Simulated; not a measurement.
# RbY3: a trial structure relaxed, part 2 of 3

Aim: relax RbY3 from this start, Ni3Sn (D0_19) type (P6_3/mmc, No. 194), and see where it ends.

DFT PBE, scalar-relativistic, plane waves, PAW. Earlier steps stand in the parts before.

### 3 Coarse relaxation

input.yaml: that of step 2 with these lines changed.

```diff
@@ -27 +27,6 @@
   eigenvalues: true
+relax:
+  adjacent_minimum: "off"
+  f_tol: 0.04
+  max_steps: 70
+  cell: { stress_tol: 0.4 }
```

Run with:

```sh
dft run input.yaml --threads 1 --pin off --max-ram 2560MiB --backend cpu --events-out ev --progress --plain --runs-dir out
```

What it wrote:

```text
Warning: RAYON_NUM_THREADS=1 ignored (pool sized by the plan → 1); use --threads N
Engine: dft, aarch64-unknown-linux-gnu
Pseudopotentials: kind: paw
Pseudopotential: Rb, paw, valence charge 9, recommended cutoff 420 eV (normal), Rb.paw
Pseudopotential: Y, paw, valence charge 11, recommended cutoff 420 eV (normal), Y.paw
Functional definition: PBE
  parameter kappa = 0.804
  parameter beta = 0.06672455060314922
  exchange = pbe_x(kappa = kappa, mu = beta*pi^2/3)
  correlation = pbe_c(beta = beta)
Crystal: 8 atoms, lattice volume = 245.845 Å³
Basis set: ecut = 420 eV, 4801 PW (Γ), exchange–correlation on 96×96×80 points (8 copies of the dense FFT grid, shifted against one another)
Bands: 51, of which v1, the nominal top of the filled ones, is band 42 counted from 1 (41 counted from 0)
Symmetry: 24 space group operations
Space group: P63/mmc (ITA 194), of the structure as read, at distance tolerance 6.3e-5 Å
k-points: 9 of 36
Non-local potential: Rb, projectors of the file, l = 0: 3, l = 1: 2, l = 2: 2
Non-local potential: Y, projectors of the file, l = 0: 3, l = 1: 2, l = 2: 2, l = 3: 1
PAW form: soft (Blöchl's): semilocal exchange-correlation on the pseudo side does not see the compensation charge
PAW one-centre angular grid: Rb, 110 points (default); XC on 64 Gauss nodes
PAW one-centre angular grid: Y, 590 points (default); XC on 64 Gauss nodes
Initial density: superposition of atomic densities (neutral atoms: chi_scale 0, normalization atom), corrected by the library's trained network
Initial wavefunctions: pseudopotential atomic-orbital guess
Functional: x = pbe(κ = 0.804, μ = 0.2195149727645171), c = pbe(β = 0.06672455060314922)
SCF iter   1: F=—  HF=-29620.779844 eV  |F-HF|=—  |Δ(HF+E_count)|=         —  Δρ=3.72e-3  dr2=1.39e-1  ethr=1.77e-3  ⟨swp⟩=9.0  Hψ=2150  notcnv=0
preconditioner: auto → Kerker (q_TF=auto, 2.281 Å⁻¹)  [metal: Δε(μ)=0.026 eV  Ē_g=5.956 eV  σ=0.100 eV  W_gap=0.15  n_scr=46 (ndim 8)  ℏωp=13.4 eV  f_vac=0.000  D(μ)=10.76/eV (n_scr^D=82)]
SCF iter   2: F=—  HF=-29620.766722 eV  |F-HF|=—  |Δ(HF+E_count)|=   1.31e-2  Δρ=2.39e-3  dr2=6.09e-2  ethr=1.66e-4  ⟨swp⟩=1.1  Hψ=533  notcnv=0
SCF iter   3: F=—  HF=-29620.755149 eV  |F-HF|=—  |Δ(HF+E_count)|=   1.16e-2  Δρ=4.80e-4  dr2=1.04e-3  ethr=7.25e-5  ⟨swp⟩=2.1  Hψ=542  notcnv=0
SCF iter   4: F=—  HF=-29620.754933 eV  |F-HF|=—  |Δ(HF+E_count)|=   2.16e-4  Δρ=1.40e-4  dr2=1.31e-4  ethr=1.24e-6  ⟨swp⟩=2.6  Hψ=754  notcnv=0
SCF iter   5: F=—  HF=-29620.754908 eV  |F-HF|=—  |Δ(HF+E_count)|=   2.46e-5  Δρ=4.88e-5  dr2=9.92e-6  ethr=1.56e-7  ⟨swp⟩=2.0  Hψ=559  notcnv=0
SCF iter   6: F=—  HF=-29620.755042 eV  |F-HF|=—  |Δ(HF+E_count)|=   1.33e-4  Δρ=8.82e-6  dr2=2.52e-7  ethr=1.18e-8  ⟨swp⟩=2.0  Hψ=591  notcnv=0
SCF iter   7: F=-29620.755042 eV  HF=-29620.755042 eV  |F-HF|=5.68e-10  |Δ(HF+E_count)|=   1.68e-8  Δρ=1.55e-6  dr2=6.35e-9  ethr=1.19e-10  ⟨swp⟩=12.2  Hψ=2087  notcnv=0
SCF 1 converged in 7 iterations: F = -29620.755042 eV  dr2 = 6.35e-9
relax step   1: F+E_penalty+E_count = -29620.75504171 eV  Δ(F+E_penalty+E_count) = +0.000e0 eV  max|allowed force component| = 4.724e-1 eV/Å  Δτ_max = 0.0000 Å  P = +6.663 GPa  Ω = 245.845 Å³  (7 SCF iters, dr2 threshold 1.00e-7 eV, accepted)
Crystal: 8 atoms, lattice volume = 283.326 Å³
Basis set: ecut = 420 eV, 5539 PW (Γ), exchange–correlation on 96×96×80 points (8 copies of the dense FFT grid, shifted against one another)
Initial density: handed on by an earlier stage of this run
Initial wavefunctions: those handed on with the density
iter 1 solved again at ethr=6.07e-4 eV; its pass at ethr=3.10e-3 eV (dr2=5.10e-1 eV) is discarded
SCF iter   1: F=—  HF=-29621.931058 eV  |F-HF|=—  |Δ(HF+E_count)|=         —  Δρ=6.98e-3  dr2=5.10e-1  ethr=6.07e-4  ⟨swp⟩=1.0  Hψ=2086  notcnv=0
preconditioner: auto → Kerker (q_TF=auto, 2.228 Å⁻¹)  [metal: Δε(μ)=0.048 eV  Ē_g=5.800 eV  σ=0.100 eV  W_gap=0.27  n_scr=58 (ndim 8)  ℏωp=12.5 eV  f_vac=0.000  D(μ)=16.98/eV (n_scr^D=150)]
SCF iter   2: F=—  HF=-29621.858571 eV  |F-HF|=—  |Δ(HF+E_count)|=   7.25e-2  Δρ=3.81e-3  dr2=1.65e-1  ethr=6.07e-4  ⟨swp⟩=1.0  Hψ=459  notcnv=0
SCF iter   3: F=—  HF=-29621.821469 eV  |F-HF|=—  |Δ(HF+E_count)|=   3.71e-2  Δρ=9.12e-4  dr2=5.12e-3  ethr=1.96e-4  ⟨swp⟩=2.0  Hψ=574  notcnv=0
SCF iter   4: F=—  HF=-29621.820170 eV  |F-HF|=—  |Δ(HF+E_count)|=   1.30e-3  Δρ=2.41e-4  dr2=4.03e-4  ethr=6.10e-6  ⟨swp⟩=2.0  Hψ=568  notcnv=0
SCF iter   5: F=—  HF=-29621.820269 eV  |F-HF|=—  |Δ(HF+E_count)|=   9.93e-5  Δρ=4.98e-5  dr2=9.71e-6  ethr=4.79e-7  ⟨swp⟩=2.0  Hψ=610  notcnv=0
SCF iter   6: F=-29621.820272 eV  HF=-29621.820272 eV  |F-HF|=2.46e-8  |Δ(HF+E_count)|=   3.11e-6  Δρ=7.62e-6  dr2=2.58e-7  ethr=9.52e-10  ⟨swp⟩=9.9  Hψ=2163  notcnv=0
SCF 2 converged in 6 iterations: F = -29621.820272 eV  dr2 = 2.58e-7
relax step   2: F+E_penalty+E_count = -29621.82027228 eV  Δ(F+E_penalty+E_count) = -1.065e0 eV  max|allowed force component| = 1.791e-1 eV/Å  Δτ_max = 0.0766 Å  P = +1.800 GPa  Ω = 283.326 Å³  energy of the carried Pulay correction = -7.710e-4 eV  (6 SCF iters, dr2 threshold 8.00e-7 eV, accepted)
Crystal: 8 atoms, lattice volume = 300.865 Å³
Basis set: ecut = 420 eV, 5859 PW (Γ), exchange–correlation on 96×96×80 points (8 copies of the dense FFT grid, shifted against one another)
iter 1 solved again at ethr=2.34e-4 eV; its pass at ethr=3.10e-3 eV (dr2=1.97e-1 eV) is discarded
SCF iter   1: F=—  HF=-29622.040555 eV  |F-HF|=—  |Δ(HF+E_count)|=         —  Δρ=3.90e-3  dr2=1.96e-1  ethr=2.34e-4  ⟨swp⟩=1.0  Hψ=2207  notcnv=0
preconditioner: auto → Kerker (q_TF=auto, 2.206 Å⁻¹)  [metal: Δε(μ)=0.019 eV  Ē_g=5.586 eV  σ=0.100 eV  W_gap=0.11  n_scr=58 (ndim 8)  ℏωp=12.1 eV  f_vac=0.000  D(μ)=19.52/eV (n_scr^D=192)]
SCF iter   2: F=—  HF=-29622.017912 eV  |F-HF|=—  |Δ(HF+E_count)|=   2.26e-2  Δρ=2.06e-3  dr2=6.22e-2  ethr=2.34e-4  ⟨swp⟩=1.1  Hψ=460  notcnv=0
SCF iter   3: F=—  HF=-29622.007617 eV  |F-HF|=—  |Δ(HF+E_count)|=   1.03e-2  Δρ=3.61e-4  dr2=7.98e-4  ethr=7.40e-5  ⟨swp⟩=2.0  Hψ=544  notcnv=0
SCF iter   4: F=—  HF=-29622.007641 eV  |F-HF|=—  |Δ(HF+E_count)|=   2.37e-5  Δρ=1.26e-4  dr2=1.16e-4  ethr=9.50e-7  ⟨swp⟩=2.0  Hψ=573  notcnv=0
SCF iter   5: F=—  HF=-29622.007615 eV  |F-HF|=—  |Δ(HF+E_count)|=   2.57e-5  Δρ=2.71e-5  dr2=5.94e-6  ethr=1.38e-7  ⟨swp⟩=2.0  Hψ=609  notcnv=0
SCF iter   6: F=-29622.007615 eV  HF=-29622.007615 eV  |F-HF|=8.10e-8  |Δ(HF+E_count)|=   2.50e-7  Δρ=6.22e-6  dr2=2.38e-7  ethr=9.52e-10  ⟨swp⟩=8.6  Hψ=2006  notcnv=0
SCF 3 converged in 6 iterations: F = -29622.007615 eV  dr2 = 2.38e-7
relax step   3: F+E_penalty+E_count = -29622.00761450 eV  Δ(F+E_penalty+E_count) = -1.873e-1 eV  max|allowed force component| = 1.432e-1 eV/Å  Δτ_max = 0.0494 Å  P = +0.507 GPa  Ω = 300.865 Å³  energy of the carried Pulay correction = -1.076e-3 eV  (6 SCF iters, dr2 threshold 8.00e-7 eV, accepted)
Crystal: 8 atoms, lattice volume = 312.618 Å³
Basis set: ecut = 420 eV, 6097 PW (Γ), exchange–correlation on 96×96×80 points (8 copies of the dense FFT grid, shifted against one another)
iter 1 solved again at ethr=1.76e-3 eV; its pass at ethr=3.10e-3 eV (dr2=1.48e0 eV) is discarded
SCF iter   1: F=—  HF=-29622.355671 eV  |F-HF|=—  |Δ(HF+E_count)|=         —  Δρ=9.17e-3  dr2=1.47e0  ethr=1.76e-3  ⟨swp⟩=1.0  Hψ=2265  notcnv=0
preconditioner: auto → Kerker (q_TF=auto, 2.192 Å⁻¹)  [metal: Δε(μ)=0.034 eV  Ē_g=5.542 eV  σ=0.100 eV  W_gap=0.19  n_scr=58 (ndim 8)  ℏωp=11.9 eV  f_vac=0.000  D(μ)=12.25/eV (n_scr^D=82)]
SCF iter   2: F=—  HF=-29622.194760 eV  |F-HF|=—  |Δ(HF+E_count)|=   1.61e-1  Δρ=5.17e-3  dr2=5.61e-1  ethr=1.75e-3  ⟨swp⟩=1.3  Hψ=463  notcnv=0
SCF iter   3: F=—  HF=-29622.107352 eV  |F-HF|=—  |Δ(HF+E_count)|=   8.74e-2  Δρ=9.47e-4  dr2=3.89e-3  ethr=6.68e-4  ⟨swp⟩=2.2  Hψ=688  notcnv=0
SCF iter   4: F=—  HF=-29622.107091 eV  |F-HF|=—  |Δ(HF+E_count)|=   2.61e-4  Δρ=2.74e-4  dr2=8.41e-4  ethr=4.63e-6  ⟨swp⟩=2.3  Hψ=734  notcnv=0
SCF iter   5: F=—  HF=-29622.107017 eV  |F-HF|=—  |Δ(HF+E_count)|=   7.42e-5  Δρ=4.61e-5  dr2=1.17e-5  ethr=1.00e-6  ⟨swp⟩=2.0  Hψ=548  notcnv=0
SCF iter   6: F=—  HF=-29622.107209 eV  |F-HF|=—  |Δ(HF+E_count)|=   1.92e-4  Δρ=1.30e-5  dr2=1.17e-6  ethr=9.52e-10  ⟨swp⟩=10.0  Hψ=2169  notcnv=0
SCF iter   7: F=-29622.107209 eV  HF=-29622.107209 eV  |F-HF|=2.20e-8  |Δ(HF+E_count)|=   1.46e-8  Δρ=2.80e-6  dr2=5.77e-8  ethr=9.52e-10  ⟨swp⟩=4.1  Hψ=1350  notcnv=0
SCF 4 converged in 7 iterations: F = -29622.107209 eV  dr2 = 5.77e-8
relax step   4: F+E_penalty+E_count = -29622.10720886 eV  Δ(F+E_penalty+E_count) = -9.959e-2 eV  max|allowed force component| = 1.926e-1 eV/Å  Δτ_max = 0.1363 Å  P = +0.916 GPa  Ω = 312.618 Å³  energy of the carried Pulay correction = -1.264e-3 eV  (7 SCF iters, dr2 threshold 8.00e-7 eV, accepted)
Crystal: 8 atoms, lattice volume = 327.356 Å³
Basis set: ecut = 420 eV, 6481 PW (Γ), exchange–correlation on 96×96×80 points (8 copies of the dense FFT grid, shifted against one another)
iter 1 solved again at ethr=4.00e-5 eV; its pass at ethr=3.10e-3 eV (dr2=3.36e-2 eV) is discarded
SCF iter   1: F=—  HF=-29622.207187 eV  |F-HF|=—  |Δ(HF+E_count)|=         —  Δρ=2.41e-3  dr2=3.31e-2  ethr=4.00e-5  ⟨swp⟩=2.1  Hψ=2264  notcnv=0
preconditioner: auto → Kerker (q_TF=auto, 2.175 Å⁻¹)  [metal: Δε(μ)=0.019 eV  Ē_g=1.708 eV  σ=0.100 eV  W_gap=0.10  n_scr=58 (ndim 8)  ℏωp=9.2 eV  f_vac=0.000  D(μ)=11.61/eV (n_scr^D=82)]
SCF iter   2: F=—  HF=-29622.202839 eV  |F-HF|=—  |Δ(HF+E_count)|=   4.35e-3  Δρ=1.30e-3  dr2=1.12e-2  ethr=3.95e-5  ⟨swp⟩=1.0  Hψ=459  notcnv=0
SCF iter   3: F=—  HF=-29622.200806 eV  |F-HF|=—  |Δ(HF+E_count)|=   2.03e-3  Δρ=2.21e-4  dr2=4.07e-4  ethr=1.34e-5  ⟨swp⟩=1.9  Hψ=522  notcnv=0
SCF iter   4: F=—  HF=-29622.200852 eV  |F-HF|=—  |Δ(HF+E_count)|=   4.60e-5  Δρ=7.55e-5  dr2=4.99e-5  ethr=4.85e-7  ⟨swp⟩=2.1  Hψ=586  notcnv=0
SCF iter   5: F=—  HF=-29622.200841 eV  |F-HF|=—  |Δ(HF+E_count)|=   1.13e-5  Δρ=2.19e-5  dr2=2.98e-6  ethr=5.94e-8  ⟨swp⟩=2.0  Hψ=606  notcnv=0
SCF iter   6: F=-29622.200841 eV  HF=-29622.200841 eV  |F-HF|=3.13e-8  |Δ(HF+E_count)|=   5.97e-8  Δρ=5.42e-6  dr2=1.92e-7  ethr=9.52e-10  ⟨swp⟩=7.3  Hψ=1949  notcnv=0
the search or the solves at the SCF's close seem to have found levels that the self-consistency loop had missed (the run counts 1). By its estimate they hold under 1e-12 electrons; where the run keeps them, the occupations were computed again with them
SCF 5 converged in 6 iterations: F = -29622.200841 eV  dr2 = 1.92e-7
relax step   5: F+E_penalty+E_count = -29622.20084098 eV  Δ(F+E_penalty+E_count) = -9.363e-2 eV  max|allowed force component| = 5.996e-2 eV/Å  Δτ_max = 0.0339 Å  P = +0.223 GPa  Ω = 327.356 Å³  energy of the carried Pulay correction = -1.484e-3 eV  (6 SCF iters, dr2 threshold 8.00e-7 eV, accepted)
Crystal: 8 atoms, lattice volume = 334.492 Å³
Basis set: ecut = 420 eV, 6565 PW (Γ), exchange–correlation on 96×96×80 points (8 copies of the dense FFT grid, shifted against one another)
iter 1 solved again at ethr=2.05e-5 eV; its pass at ethr=3.10e-3 eV (dr2=1.72e-2 eV) is discarded
SCF iter   1: F=—  HF=-29622.222703 eV  |F-HF|=—  |Δ(HF+E_count)|=         —  Δρ=1.59e-3  dr2=1.79e-2  ethr=2.05e-5  ⟨swp⟩=2.7  Hψ=2419  notcnv=0
preconditioner: auto → Kerker (q_TF=auto, 2.167 Å⁻¹)  [metal: Δε(μ)=0.019 eV  Ē_g=1.716 eV  σ=0.100 eV  W_gap=0.10  n_scr=56 (ndim 8)  ℏωp=9.1 eV  f_vac=0.000  D(μ)=10.89/eV (n_scr^D=82)]
SCF iter   2: F=—  HF=-29622.220497 eV  |F-HF|=—  |Δ(HF+E_count)|=   2.21e-3  Δρ=8.40e-4  dr2=5.86e-3  ethr=2.05e-5  ⟨swp⟩=1.0  Hψ=459  notcnv=0
SCF iter   3: F=—  HF=-29622.219590 eV  |F-HF|=—  |Δ(HF+E_count)|=   9.07e-4  Δρ=1.12e-4  dr2=8.89e-5  ethr=6.98e-6  ⟨swp⟩=2.0  Hψ=522  notcnv=0
SCF iter   4: F=—  HF=-29622.219727 eV  |F-HF|=—  |Δ(HF+E_count)|=   1.37e-4  Δρ=3.79e-5  dr2=1.27e-5  ethr=1.06e-7  ⟨swp⟩=2.1  Hψ=598  notcnv=0
SCF iter   5: F=—  HF=-29622.219725 eV  |F-HF|=—  |Δ(HF+E_count)|=   2.10e-6  Δρ=1.13e-5  dr2=8.11e-7  ethr=1.52e-8  ⟨swp⟩=2.0  Hψ=606  notcnv=0
SCF iter   6: F=-29622.219725 eV  HF=-29622.219725 eV  |F-HF|=1.54e-8  |Δ(HF+E_count)|=   9.80e-9  Δρ=3.35e-6  dr2=7.78e-8  ethr=6.12e-10  ⟨swp⟩=6.7  Hψ=1734  notcnv=0
SCF 6 converged in 6 iterations: F = -29622.219725 eV  dr2 = 7.78e-8
relax step   6: F+E_penalty+E_count = -29622.21972482 eV  Δ(F+E_penalty+E_count) = -1.888e-2 eV  max|allowed force component| = 2.580e-2 eV/Å  Δτ_max = 0.0240 Å  P = +0.068 GPa  Ω = 334.492 Å³  energy of the carried Pulay correction = -1.585e-3 eV  (6 SCF iters, dr2 threshold 5.14e-7 eV, accepted)
Basis set: ecut = 420 eV, 6565 PW (Γ), exchange–correlation on 120×120×80 points (8 copies of the dense FFT grid, shifted against one another)
Initial wavefunctions: pseudopotential atomic-orbital guess (no wavefunctions were taken with the density)
iter 1 solved again at ethr=2.60e-6 eV; its pass at ethr=3.10e-3 eV (dr2=2.18e-3 eV) is discarded
SCF iter   1: F=—  HF=-29622.226823 eV  |F-HF|=—  |Δ(HF+E_count)|=         —  Δρ=1.63e-4  dr2=1.68e-5  ethr=2.60e-6  ⟨swp⟩=3.7  Hψ=3075  notcnv=0
eigensolver tolerance schedule: the retry pair's looser diagonalisation over-reported the residual by 128.56 of it (diagonalisation noise at 0.12 of the residual, at the tolerance the schedule requests for it); recorded, not acted on — ethr = c·dr2/N_el stays at c = 1.0e-1
preconditioner: auto → Kerker (q_TF=auto, 2.167 Å⁻¹)  [metal: Δε(μ)=0.033 eV  Ē_g=1.715 eV  σ=0.100 eV  W_gap=0.18  n_scr=56 (ndim 8)  ℏωp=9.1 eV  f_vac=0.000  D(μ)=11.20/eV (n_scr^D=82)]
SCF iter   2: F=—  HF=-29622.226850 eV  |F-HF|=—  |Δ(HF+E_count)|=   2.71e-5  Δρ=8.41e-5  dr2=3.89e-6  ethr=2.00e-8  ⟨swp⟩=2.9  Hψ=832  notcnv=0
SCF iter   3: F=—  HF=-29622.227045 eV  |F-HF|=—  |Δ(HF+E_count)|=   1.95e-4  Δρ=7.20e-6  dr2=1.08e-7  ethr=4.64e-9  ⟨swp⟩=2.0  Hψ=836  notcnv=0
SCF iter   4: F=-29622.227045 eV  HF=-29622.227045 eV  |F-HF|=2.15e-9  |Δ(HF+E_count)|=   9.51e-8  Δρ=9.27e-7  dr2=4.83e-9  ethr=6.10e-12  ⟨swp⟩=6.0  Hψ=2074  notcnv=0
SCF 7 converged in 4 iterations: F = -29622.227045 eV  dr2 = 4.83e-9
relax step   7: F+E_penalty+E_count = -29622.22704501 eV  Δ(F+E_penalty+E_count) = -7.320e-3 eV  max|allowed force component| = 2.604e-2 eV/Å  Δτ_max = 0.0000 Å  P = +0.111 GPa  Ω = 334.492 Å³  stress off target by 2.09e-1 GPa  SCF on the basis re-selected at this cell (its energy is not comparable with the rows above)  (4 SCF iters)
basis re-selected at this cell: Δ(F+E_penalty+E_count) = -7.320e-3 eV, ΔP = +0.043 GPa vs the last step (what re-selecting the basis moved, of the pressure what is left beyond the Pulay correction that the steps carried, after the strain that the cell walked since its last selection, with what the two solves' SCF thresholds leave and, on support functions, any second-order correction that the steps lacked; it is no measure of the basis error at this ecutwfc). The dense FFT grid was sized anew with the basis: this SCF ran on 60×60×40 points, the steps before it on 48×48×40, so part of this shift can come from that change (see relax.cell in the input reference). This SCF's stress stands 2.09e-1 GPa from its target on what of the cell is left free (relax.cell.stress_tol is 4.00e-1 GPa) and its largest allowed force component is 2.60e-2 eV/Å (relax.f_tol is 4.00e-2 eV/Å): within both
SCF converged after 4 iterations
Free energy (F): -29622.227045 eV
Harris-Foulkes:  -29622.227045 eV  (|F-HF|=2.15e-9)
Internal energy: -29622.171020 eV  (E = F + TS)
E sigma→0 (E₀):  -29622.199032 eV
Entropy (-TS):   -0.056025 eV (-7.003 meV/atom)
Fermi energy:    6.666790 eV
--- Per-component energies (eV) ---
  E_band       = -1056.659217
  E_kinetic    = 2205.561323
  E_local      = -5802.798000  (includes V_loc(G=0)·N_el)
  E_nonlocal   = 650.608965
  E_hartree    = 1870.820127
  E_xc         = -1293.265344
  E_vxc        = -1457.782581  (∫ρ·V_xc dr)
  E_paw        = -22188.429152  (= ΣΔE_a)
  E_vpaw       = -393.890175  (= ΣTr[D̂ρ^β])
  E_aug_tail   = 0.000015  (compensation charges beyond the density's cutoff)
  E_ewald      = -5064.668954
  E_smearing   = -0.056025  (= −TS)
  E_closure    = 0.000000  (closes the sum)
  Σ components = -29622.227045   (vs F -29622.227045, Δ=0.00e0)
--- Forces (eV/Å), atoms counted from 1 ---
  atom   1  Rb    -0.00000000    -0.00000000     0.00000000
  atom   2  Rb    -0.00000000     0.00000000     0.00000000
  atom   3  Y      0.00000000    -0.02603549     0.00000000
  atom   4  Y      0.02254740    -0.01301775     0.00000000
  atom   5  Y      0.02254740     0.01301775     0.00000000
  atom   6  Y     -0.00000000     0.02603549     0.00000000
  atom   7  Y     -0.02254740     0.01301775     0.00000000
  atom   8  Y     -0.02254740    -0.01301775     0.00000000
  max |Σ_I F_I| component: 6.94e-18 eV/Å
--- Stress (GPa, compression-positive) ---
        0.208899      -0.000000       0.000000
       -0.000000       0.208899       0.000000
        0.000000       0.000000      -0.084289
  P = ⅓ Tr σ = 0.1112 GPa (1.112 kbar)
--- Band table (eV; the first three rows and the last of 9) ---
  k-point 0: bands = ["-36.4442", "-36.4064", "-36.4064", "-36.3874", "-36.3782", "-36.3782", "-20.7079", "-20.7066", "-16.6288", "-16.5909", "-16.4937", "-16.4937", "-16.4817", "-16.4814", "-16.4814", "-16.4615", "-16.4615", "-16.4206", "-16.2723", "-16.2723", "-16.2708", "-16.2708", "-16.2654", "-16.2555", "-16.2555", "-16.1696", "-4.9418", "-4.9247", "-4.8858", "-4.8858", "-4.8601", "-4.8601", "2.7738", "5.0855", "5.0855", "5.5523", "5.8652", "5.9231", "5.9816", "6.0686", "6.0686", "6.5004", "6.7181", "6.7181", "6.7345", "6.7345", "7.4413", "7.8725", "7.8725", "8.1635", "8.1635"]
  k-point 1: bands = ["-36.4359", "-36.4022", "-36.4022", "-36.3958", "-36.3823", "-36.3823", "-20.7076", "-20.7067", "-16.6048", "-16.5883", "-16.5715", "-16.5715", "-16.5101", "-16.5101", "-16.4562", "-16.3982", "-16.3620", "-16.3620", "-16.2885", "-16.2843", "-16.2843", "-16.2738", "-16.2738", "-16.2315", "-16.2315", "-16.2253", "-4.9498", "-4.9385", "-4.8807", "-4.8807", "-4.8623", "-4.8623", "3.1709", "5.1590", "5.1590", "5.1822", "5.6120", "5.8264", "6.0491", "6.0491", "6.5911", "6.5911", "6.6542", "6.6909", "6.9893", "6.9893", "7.7702", "7.8380", "7.8380", "7.8900", "7.8900"]
  k-point 2: bands = ["-36.4159", "-36.4159", "-36.3923", "-36.3923", "-36.3923", "-36.3923", "-20.7070", "-20.7070", "-16.5862", "-16.5862", "-16.5743", "-16.5743", "-16.5743", "-16.5743", "-16.3530", "-16.3530", "-16.3438", "-16.3438", "-16.2819", "-16.2819", "-16.2819", "-16.2819", "-16.2593", "-16.2593", "-16.2593", "-16.2593", "-4.9549", "-4.9549", "-4.8700", "-4.8700", "-4.8700", "-4.8700", "4.1835", "4.1835", "5.5219", "5.5219", "5.5219", "5.5219", "5.6236", "5.6236", "7.0025", "7.0025", "7.0404", "7.0404", "7.0404", "7.0404", "7.6259", "7.6259", "7.6259", "7.6259", "7.9973"]
  k-point 8: bands = ["-36.4156", "-36.4156", "-36.3926", "-36.3926", "-36.3923", "-36.3923", "-20.7072", "-20.7072", "-16.5799", "-16.5799", "-16.5718", "-16.5718", "-16.5717", "-16.5717", "-16.3511", "-16.3511", "-16.3467", "-16.3467", "-16.2906", "-16.2906", "-16.2833", "-16.2833", "-16.2604", "-16.2604", "-16.2588", "-16.2588", "-4.9575", "-4.9575", "-4.8754", "-4.8754", "-4.8710", "-4.8710", "4.6670", "4.6670", "5.2688", "5.2688", "5.5367", "5.5367", "6.3864", "6.3864", "6.4082", "6.4082", "6.9856", "6.9856", "7.1733", "7.1733", "7.2597", "7.2597", "7.3197", "7.3197", "7.5391"]
--- Relaxed structure (6 steps of the walk, 6 accepted, 1 SCFs on fresh bases) ---
  F+E_penalty+E_count = -29622.22704501 eV   max|allowed force component| = 2.604e-2 eV/Å   (the final SCF, on the basis selected at the relaxed cell)
  cell:  # Å, volume = 334.4918 Å³
    - [8.201892809964287, 3.3480426610398065e-11, 0.0]
    - [-4.100946405011137, 7.103047532529265, 0.0]
    - [0.0, 0.0, 5.741516713709221]
  atoms:
    - { symbol: Rb, position: [0.33333333333333326, 0.666666666666667, 0.25] }
    - { symbol: Rb, position: [0.6666666666666667, 0.3333333333333333, 0.75] }
    - { symbol: Y, position: [0.8591388109735827, 0.7182776219471657, 0.25] }
    - { symbol: Y, position: [0.1408611890264171, 0.8591388109735829, 0.75] }
    - { symbol: Y, position: [0.2817223780528343, 0.14086118902641717, 0.25] }
    - { symbol: Y, position: [0.14086118902641714, 0.2817223780528344, 0.75] }
    - { symbol: Y, position: [0.859138810973583, 0.14086118902641717, 0.25] }
    - { symbol: Y, position: [0.7182776219471658, 0.859138810973583, 0.75] }
```

It took 68 s on 1 thread of Arm Neoverse V1, shared host; peak memory 0.56 GiB.

Step by step:

| step | energy from step 1 (eV/cell) | largest force component (eV/Å) | pressure (GPa) | volume (Å³) |
| --- | --- | --- | --- | --- |
| 1 | 0.0000 | 0.4724 | 6.66 | 245.84 |
| 2 | -1.0652 | 0.1791 | 1.80 | 283.33 |
| 3 | -1.2526 | 0.1432 | 0.51 | 300.87 |
| 4 | -1.3522 | 0.1926 | 0.92 | 312.62 |
| 5 | -1.4458 | 0.0600 | 0.22 | 327.36 |
| 6 | -1.4647 | 0.0258 | 0.07 | 334.49 |
| 7 | -1.4720 | 0.0260 | 0.11 | 334.49 |

Step 1 is the start. Step 7 repeats the geometry before it on a plane-wave basis chosen anew for that cell, so its energy need not be comparable with the rows above.

|  | before | after | change |
| --- | --- | --- | --- |
| a (Å) | 7.072 | 8.202 | +16.0 % |
| b (Å) | 7.072 | 8.202 | +16.0 % |
| c (Å) | 5.676 | 5.742 | +1.1 % |
| volume (Å³/atom) | 30.73 | 41.81 | +36.1 % |
| shortest distance (Å) | 3.494 | 3.466 | -0.8 % |
| space group (0.01 Å) | P6_3/mmc | P6_3/mmc | same |

The run keeps the 24 symmetry operations of the start, so it could not have lowered the symmetry.

(Continued in part 3 of 3.)
